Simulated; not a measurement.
**BGeH₄ (doublet): trial inputs and their diagnosis at distance Ge1–B2 = 2.130 Å**

2 inputs are run for BGeH₄ (doublet) as typed; the log has to tell whether the result can be used and what must change.

Computed with an electronic-structure code, Gaussian basis. Level: the settings change from run to run.

19 further runs of the same task are left out: 1 for a mislabelled method, 15 that didn't finish, 3 set aside as unsound or not needed.

## (1) What is computed

The geometry derives from a PBE0/def2-TZVP stationary point (not a proven minimum). One bond is set to the value named and the two fragments are kept rigid. No spin-orbit coupling is included. 

6 atoms, charge 0, spin multiplicity 2.

Atoms are counted from 1 here; the program's logs count them from 0.

Bond lengths: Ge1–B2 2.130 Å, Ge1–H3 1.536 Å, Ge1–H4 1.536 Å, B2–H5 1.193 Å, B2–H6 1.193 Å. Angles: B2–Ge1–H3 125.2°, B2–Ge1–H4 125.2°, H3–Ge1–H4 109.7°, Ge1–B2–H5 119.1°, Ge1–B2–H6 119.1°, H5–B2–H6 121.9°.

As a file:

```xyz
6

Ge    0.0000    0.0000    0.3053
B     0.0000    0.0000   -1.8247
H     0.0000    1.2553    1.1899
H     0.0000   -1.2553    1.1899
H     0.0000    1.0424   -2.4041
H     0.0000   -1.0424   -2.4041
```

## (2) Input 1

The input, in.yaml:

```yaml
crystal:
  periodic: [false, false, false]
  atoms:
    - {symbol: Ge, position_ang: [0.000000, 0.000000, 0.305271]}
    - {symbol: B, position_ang: [0.000000, 0.000000, -1.824729]}
    - {symbol: H, position_ang: [0.000000, 1.255258, 1.189918]}
    - {symbol: H, position_ang: [0.000000, -1.255258, 1.189918]}
    - {symbol: H, position_ang: [0.000000, 1.042369, -2.404138]}
    - {symbol: H, position_ang: [0.000000, -1.042369, -2.404138]}
basis:
  gaussian: {orbitals: cc-pVDZ}
correlation: {active_space: {window: {electrons: 3, orbitals: 3}}}
magnetization: {spin_polarized: true, initial_magnetization: 1}
```

On the command line:

```sh
$ dft run in.yaml --threads 1 --pin off --events-out ev --progress --plain --max-ram 2393MiB
```

The log of the run:

```text
Error: invalid value for `correlation.active_space`: it starts from restricted Hartree–Fock orbitals; set hamiltonian.xc: hf without magnetization.spin_polarized
```

Run time: 0.03 s. Hardware: 1 thread of Arm Neoverse V1, shared host.

What is wrong: The run was refused. An active space is asked on unrestricted orbitals. To mend it, drop spin_polarized: true.

## (3) Input 2

The input, in.yaml:

```yaml
crystal:
  periodic: [false, false, false]
  atoms:
    - {symbol: Ge, position_ang: [0.000000, 0.000000, 0.305271]}
    - {symbol: B, position_ang: [0.000000, 0.000000, -1.824729]}
    - {symbol: H, position_ang: [0.000000, 1.255258, 1.189918]}
    - {symbol: H, position_ang: [0.000000, -1.255258, 1.189918]}
    - {symbol: H, position_ang: [0.000000, 1.042369, -2.404138]}
    - {symbol: H, position_ang: [0.000000, -1.042369, -2.404138]}
basis:
  gaussian: {orbitals: STO-3G, fitting: {mean_field: def2-universal-jkfit}}
correlation: {method: fic_mrcisd_q, electrons: all, active_space: {window: {electrons: 3, orbitals: 3}}}
scf: {lower_state_search: light}
magnetization: {spin_polarized: true, initial_magnetization: 1}
```

Launched as before.

The log of the run:

```text
Error: invalid value for `correlation.active_space`: it starts from restricted Hartree–Fock orbitals; set hamiltonian.xc: hf without magnetization.spin_polarized
```

Wall time 0.03 s (1 thread of Arm Neoverse V1, shared host).

**Diagnosis.** The run was refused. An active space is asked on unrestricted orbitals. Cure: drop spin_polarized: true.

## (4) Summary

```tsv
input	level	ended	cause	time
1	CASSCF(3,3)/cc-pVDZ	refused	an active space is asked on unrestricted orbitals	0.03 s
2	MRCISD+Q(3,3)/STO-3G	refused	an active space is asked on unrestricted orbitals	0.03 s
```

2 refused.
